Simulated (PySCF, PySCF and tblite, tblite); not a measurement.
# C6H13N: a path driven as ring inversion, and NMR exchange, part 2 of 3

PySCF and tblite. Atoms count from 0.

## Step 11: Shieldings, start: PBE0/pcSseg-1 in benzene

Job settings and geometry (Å):

```
{"job": {"kind": "nmr", "xc": "PBE0", "basis": "pcSseg-1", "solvent": "benzene", "pop": false}, "charge": 0, "multiplicity": 1}
C      2.358013    -0.286737     0.031197
N      0.964407    -0.120143    -0.312205
C      0.154553    -1.218406     0.181862
C     -1.274161    -1.096327    -0.337978
C     -1.879120     0.230564     0.105927
C     -0.974157     1.364645    -0.361611
C      0.443360     1.149806     0.158794
H      2.933230     0.530168    -0.402956
H      2.719080    -1.225978    -0.386102
H      2.532953    -0.297613     1.119982
H      0.597653    -2.153580    -0.171189
H      0.143015    -1.243373     1.288879
H     -1.869457    -1.933926     0.030247
H     -1.254602    -1.138430    -1.428016
H     -2.882621     0.348989    -0.307078
H     -1.957740     0.250635     1.196056
H     -1.349753     2.327564    -0.010600
H     -0.947924     1.380514    -1.452178
H      0.440843     1.198083     1.265089
H      1.097281     1.944226    -0.211156
```

The program printed:

```text
coarse grid: 15640 points
cycle   1  E = -290.7404290003  dE =  7.686e-01  |g| = 3.857e-01  |ddm| = 3.807e+00
cycle   2  E = -290.7325817627  dE =  7.847e-03  |g| = 4.398e-01  |ddm| = 8.388e-01
cycle   3  E = -290.7821692061  dE = -4.959e-02  |g| = 5.542e-02  |ddm| = 4.667e-01
cycle   4  E = -290.7826712727  dE = -5.021e-04  |g| = 2.382e-02  |ddm| = 5.785e-02
cycle   5  E = -290.7827801867  dE = -1.089e-04  |g| = 6.461e-03  |ddm| = 2.241e-02
cycle   6  E = -290.7827881875  dE = -8.001e-06  |g| = 1.466e-03  |ddm| = 6.413e-03
final grid: 148080 points
cycle   7  E = -290.8249844871  dE = -5.102e-05  |g| = 9.787e-03  |ddm| = 3.256e-02
cycle   8  E = -290.8249735085  dE =  1.098e-05  |g| = 1.190e-02  |ddm| = 1.954e-02
cycle   9  E = -290.8250095070  dE = -3.600e-05  |g| = 7.802e-04  |ddm| = 1.070e-02
cycle  10  E = -290.8250096232  dE = -1.162e-07  |g| = 2.613e-04  |ddm| = 7.880e-04
cycle  11  E = -290.8250096365  dE = -1.325e-08  |g| = 6.211e-05  |ddm| = 2.193e-04
cycle  12  E = -290.8250096371  dE = -6.527e-10  |g| = 2.570e-05  |ddm| = 8.101e-05
converged SCF energy = -290.8250096371

GIAO shielding tensors (ppm)
atom      isotropic    diamagn.    paramagn.     s11        s22        s33       span
  0 C      138.109     245.506    -107.397    111.947    115.496    186.884     74.937
  1 N      208.883     323.690    -114.807    195.795    212.385    218.470     22.675
  2 C      127.658     247.928    -120.270    105.334    120.893    156.747     51.414
  3 C      156.570     246.750     -90.180    151.198    157.228    161.283     10.085
  4 C      158.756     247.600     -88.844    153.160    156.917    166.191     13.031
  5 C      156.579     246.745     -90.166    151.212    157.244    161.282     10.071
  6 C      127.657     247.928    -120.271    105.333    120.882    156.756     51.423
  7 H       29.257      29.455      -0.198     24.920     26.625     36.225     11.305
  8 H       29.257      29.455      -0.198     24.919     26.625     36.225     11.306
  9 H       29.797      29.373       0.423     26.465     26.920     36.004      9.539
 10 H       28.953      31.544      -2.591     24.265     28.310     34.284     10.019
 11 H       29.996      31.806      -1.810     26.021     29.278     34.688      8.667
 12 H       30.133      29.665       0.468     25.369     27.774     37.256     11.888
 13 H       30.166      30.779      -0.613     26.563     27.923     36.012      9.449
 14 H       30.005      29.354       0.650     25.399     27.413     37.202     11.803
 15 H       30.681      30.837      -0.156     27.547     28.086     36.410      8.863
 16 H       30.134      29.664       0.470     25.370     27.775     37.258     11.888
 17 H       30.166      30.777      -0.611     26.561     27.924     36.014      9.453
 18 H       29.996      31.806      -1.810     26.020     29.278     34.689      8.669
 19 H       28.953      31.542      -2.589     24.265     28.310     34.283     10.019
```

Wall time 18 s (1 thread of Intel Xeon 6975P-C, shared host); peak memory 0.97 GiB.

In short: HOMO -6.14 eV, LUMO 1.64 eV; dipole 0.57 D.

## Step 12: Shieldings, saddle of leg 1: PBE0/pcSseg-1 in benzene

Job settings and geometry (Å):

```
{"job": {"kind": "nmr", "xc": "PBE0", "basis": "pcSseg-1", "solvent": "benzene", "pop": false}, "charge": 0, "multiplicity": 1}
C      2.368236    -0.293999     0.126909
N      0.991226    -0.203402    -0.292345
C      0.131733    -1.188964     0.321814
C     -1.187511    -1.153362    -0.434598
C     -1.937660     0.125112    -0.081106
C     -1.020470     1.358551     0.041877
C      0.494950     1.164215    -0.195037
H      2.964347     0.407014    -0.457013
H      2.732514    -1.302423    -0.065921
H      2.512252    -0.066864     1.197066
H      0.609106    -2.166082     0.208967
H     -0.034605    -1.011582     1.400138
H     -1.800302    -2.022937    -0.192498
H     -0.957772    -1.176877    -1.500678
H     -2.711187     0.310304    -0.827825
H     -2.444171    -0.028329     0.874631
H     -1.149097     1.771745     1.043905
H     -1.363246     2.126023    -0.652972
H      1.022204     1.693589     0.616662
H      0.779452     1.658268    -1.131976
```

The program printed:

```text
coarse grid: 15640 points
cycle   1  E = -290.7213835037  dE =  7.472e-01  |g| = 3.790e-01  |ddm| = 3.808e+00
cycle   2  E = -290.7156338976  dE =  5.750e-03  |g| = 4.241e-01  |ddm| = 8.418e-01
cycle   3  E = -290.7616687793  dE = -4.603e-02  |g| = 5.545e-02  |ddm| = 4.650e-01
cycle   4  E = -290.7621803342  dE = -5.116e-04  |g| = 2.295e-02  |ddm| = 5.802e-02
cycle   5  E = -290.7622805670  dE = -1.002e-04  |g| = 6.456e-03  |ddm| = 2.099e-02
cycle   6  E = -290.7622886716  dE = -8.105e-06  |g| = 1.333e-03  |ddm| = 6.256e-03
final grid: 148080 points
cycle   7  E = -290.8046114396  dE = -4.603e-05  |g| = 9.454e-03  |ddm| = 3.181e-02
cycle   8  E = -290.8046016262  dE =  9.813e-06  |g| = 1.140e-02  |ddm| = 1.932e-02
cycle   9  E = -290.8046348398  dE = -3.321e-05  |g| = 7.701e-04  |ddm| = 1.073e-02
cycle  10  E = -290.8046349519  dE = -1.121e-07  |g| = 2.565e-04  |ddm| = 7.665e-04
cycle  11  E = -290.8046349645  dE = -1.262e-08  |g| = 5.551e-05  |ddm| = 2.079e-04
cycle  12  E = -290.8046349650  dE = -5.189e-10  |g| = 2.331e-05  |ddm| = 7.116e-05
converged SCF energy = -290.8046349650

GIAO shielding tensors (ppm)
atom      isotropic    diamagn.    paramagn.     s11        s22        s33       span
  0 C      138.596     245.180    -106.584    106.749    123.569    185.471     78.722
  1 N      225.155     324.139     -98.985    191.821    231.520    252.123     60.301
  2 C      133.359     247.967    -114.608    118.904    124.950    156.223     37.319
  3 C      156.797     246.803     -90.006    145.319    157.585    167.488     22.168
  4 C      166.153     245.333     -79.180    157.923    167.838    172.699     14.776
  5 C      169.989     245.150     -75.161    151.618    177.262    181.087     29.470
  6 C      136.995     243.713    -106.718    112.072    126.437    172.476     60.404
  7 H       29.253      29.138       0.116     25.052     26.291     36.417     11.364
  8 H       29.272      29.438      -0.166     24.735     26.840     36.242     11.508
  9 H       29.732      29.506       0.226     25.825     27.472     35.901     10.076
 10 H       29.248      31.750      -2.502     24.551     28.534     34.659     10.108
 11 H       29.743      31.995      -2.252     26.197     28.335     34.698      8.501
 12 H       30.021      29.758       0.263     25.065     27.923     37.074     12.009
 13 H       30.061      30.951      -0.891     26.386     28.192     35.603      9.217
 14 H       29.911      29.113       0.797     24.747     27.968     37.018     12.271
 15 H       30.121      29.875       0.246     25.022     28.692     36.650     11.628
 16 H       29.841      30.223      -0.382     24.360     28.877     36.287     11.926
 17 H       29.880      29.481       0.399     24.092     28.711     36.838     12.745
 18 H       29.481      31.125      -1.644     23.995     30.141     34.306     10.311
 19 H       28.436      30.696      -2.260     23.217     27.432     34.660     11.442
```

Wall time 23 s (1 thread of Intel Xeon 6975P-C, shared host); peak memory 1 GiB.

In short: HOMO -5.78 eV, LUMO 1.31 eV; dipole 0.67 D.

The fields below are evaluated on a grid from the run's orbitals.

Frontier orbitals at PBE0/pcSseg-1, with the share of their density that lies nearest to each atom:

```csv
orbital,energy (eV),lies on
HOMO,-5.78,"N1 60 %; H9, H11, H18 about 7 % each"
LUMO,1.31,"H16, H17, H19 about 10 % each; 4 H atoms about 8 % each"
```

ELF in a plane through or near 9 of the atoms.

Ten even steps from ' ' (0.00) to '@' (1.00):
```
                                                        
                                                        
                                                        
                                  ....                  
                    ......      --%%%%##..              
                  ..==++==::..::**@@@@%%--              
          ----::    ++##**--****++%%@@**                
        --##%%##::  --++::==%%##----**::                
        ==%%@@%%**..::**++::%%##++##%%====++==..        
        ..==**==::####++##++....==##::==@@@@%%==        
          --++::==##**::++++....==**::--%%%%##--        
        ++@@@@@@%%----##%%++####++%%%%==----..          
      ..%%@@@@@@%%  ..++++::@@##--::**::                
        **@@@@@@==  **@@@@####**++@@@@**                
          ::--..  --@@@@@@%%..--%%@@@@@@**..            
                  --@@@@@@**  ..##@@@@@@**..            
                    --**++      ::##%%==                
                                                        
                                                        
                                                        
```
The map spans 10.9 Å across and 9.6 Å up, centred on the molecule. Atoms in the plane (x, y in Å): C0 (-2.4, -0.1), N1 (-1.0, -0.1), C3 (1.1, -1.3), C4 (1.9, -0.1), C5 (1.1, 1.3), C6 (-0.4, 1.2), H8 (-2.8, -1.0), H10 (-0.8, -2.1), H12 (1.6, -2.2).

log10 of the density (e/Å³) in the same plane.

Ten even steps from ' ' (-4.0) to '@' (1.5):
```
                                                        
                                                        
                    ............::::::....              
                ..::::::::::::----------::..            
            ....::--============++++++==--::..          
        ..::::::--==++****++++++******++==--::          
    ....----========**################++==--::..        
    ..::--++++++++++**##%%@@####%%%%##++====--::..      
    ::--==++**********################**++++==--::..    
  ..::--==**####%%####%%####******##%%####**++==::..    
  ..::--==**##%%@@####%%%%##******##@@%%##**++==::..    
    ::--==**######****################****++==--::..    
    ::--==++####**++**##########%%####**++==--::..      
    ..::--==++++++++**################**==--::..        
      ..::--------==++####**++****####++==--::          
        ....::::::==++++++++====++****++----..          
                ..::--------------====--::..            
                  ....::::::..::::::::::..              
                                                        
                                                        
```
The map spans 10.9 Å across and 9.6 Å up, centred on the molecule. Atoms in the plane (x, y in Å): C0 (-2.4, -0.1), N1 (-1.0, -0.1), C3 (1.1, -1.3), C4 (1.9, -0.1), C5 (1.1, 1.3), C6 (-0.4, 1.2), H8 (-2.8, -1.0), H10 (-0.8, -2.1), H12 (1.6, -2.2).

On the surface of density 0.002 e/bohr³ the electrostatic potential runs from -1.47 V near N1 to 0.51 V near H8.

## Step 13: Shieldings, end: PBE0/pcSseg-1 in benzene

Job settings and geometry (Å):

```
{"job": {"kind": "nmr", "xc": "PBE0", "basis": "pcSseg-1", "solvent": "benzene", "pop": false}, "charge": 0, "multiplicity": 1}
C      1.861263    -0.246383     0.863445
N      1.168371    -0.203345    -0.405119
C      0.203036    -1.270730    -0.587062
C     -1.094381    -1.080780     0.209903
C     -1.721171     0.266136    -0.142792
C     -0.704968     1.383151     0.082422
C      0.573644     1.083846    -0.710831
H      2.621459     0.534513     0.871066
H      2.359655    -1.211451     0.954011
H      1.216832    -0.107888     1.743153
H     -0.038877    -1.306261    -1.654961
H      0.680108    -2.215924    -0.316584
H     -0.878231    -1.117336     1.279826
H     -1.784424    -1.894448    -0.020188
H     -2.020578     0.258910    -1.194189
H     -2.615788     0.438808     0.460227
H     -0.469521     1.457261     1.146248
H     -1.115194     2.342585    -0.237243
H      1.322094     1.859839    -0.532887
H      0.335294     1.081674    -1.780109
```

The program printed:

```text
coarse grid: 15640 points
cycle   1  E = -290.7333220338  dE =  7.594e-01  |g| = 3.883e-01  |ddm| = 3.800e+00
cycle   2  E = -290.7281224570  dE =  5.200e-03  |g| = 4.302e-01  |ddm| = 8.415e-01
cycle   3  E = -290.7754556650  dE = -4.733e-02  |g| = 5.543e-02  |ddm| = 4.543e-01
cycle   4  E = -290.7760131125  dE = -5.574e-04  |g| = 1.620e-02  |ddm| = 5.603e-02
cycle   5  E = -290.7760546694  dE = -4.156e-05  |g| = 8.258e-03  |ddm| = 1.990e-02
cycle   6  E = -290.7760683674  dE = -1.370e-05  |g| = 9.684e-04  |ddm| = 7.378e-03
cycle   7  E = -290.7760685620  dE = -1.946e-07  |g| = 3.320e-04  |ddm| = 1.072e-03
final grid: 148080 points
cycle   8  E = -290.8197635951  dE = -7.574e-05  |g| = 9.856e-03  |ddm| = 4.176e-02
cycle   9  E = -290.8197538577  dE =  9.737e-06  |g| = 1.176e-02  |ddm| = 2.022e-02
cycle  10  E = -290.8197888055  dE = -3.495e-05  |g| = 8.785e-04  |ddm| = 1.115e-02
cycle  11  E = -290.8197889468  dE = -1.413e-07  |g| = 3.014e-04  |ddm| = 9.570e-04
cycle  12  E = -290.8197889638  dE = -1.701e-08  |g| = 8.148e-05  |ddm| = 2.786e-04
cycle  13  E = -290.8197889651  dE = -1.241e-09  |g| = 2.170e-05  |ddm| = 9.102e-05
cycle  14  E = -290.8197889652  dE = -1.093e-10  |g| = 2.428e-06  |ddm| = 2.104e-05
converged SCF energy = -290.8197889652

GIAO shielding tensors (ppm)
atom      isotropic    diamagn.    paramagn.     s11        s22        s33       span
  0 C      145.767     246.902    -101.135    116.175    135.040    186.086     69.911
  1 N      231.251     323.656     -92.405    192.292    246.825    254.637     62.345
  2 C      130.730     245.692    -114.962    115.830    120.616    155.745     39.914
  3 C      165.849     248.780     -82.932    154.684    163.013    179.849     25.165
  4 C      157.454     247.096     -89.641    153.187    157.284    161.892      8.704
  5 C      165.803     248.797     -82.994    154.706    163.057    179.645     24.939
  6 C      130.589     245.704    -115.115    115.869    120.282    155.615     39.746
  7 H       29.380      29.749      -0.369     25.289     26.719     36.131     10.842
  8 H       29.363      29.724      -0.362     25.247     26.699     36.142     10.894
  9 H       28.659      30.916      -2.257     24.306     27.717     33.955      9.648
 10 H       28.710      30.898      -2.188     23.853     27.919     34.358     10.505
 11 H       28.858      30.885      -2.028     24.152     27.996     34.425     10.274
 12 H       29.880      31.425      -1.545     26.385     28.826     34.429      8.045
 13 H       30.800      30.259       0.542     26.032     28.162     38.207     12.175
 14 H       30.311      30.821      -0.510     26.740     28.323     35.869      9.130
 15 H       29.853      29.678       0.176     25.110     27.552     36.898     11.787
 16 H       29.894      31.437      -1.544     26.414     28.845     34.422      8.007
 17 H       30.802      30.263       0.539     26.032     28.168     38.207     12.175
 18 H       28.858      30.895      -2.036     24.148     28.002     34.425     10.277
 19 H       28.711      30.903      -2.191     23.873     27.913     34.349     10.476
```

Wall time 20 s (1 thread of Intel Xeon 6975P-C, shared host); peak memory 1 GiB.

Key values: HOMO -5.73 eV, LUMO 1.49 eV; dipole 0.93 D.

[end of part 2 of 3]
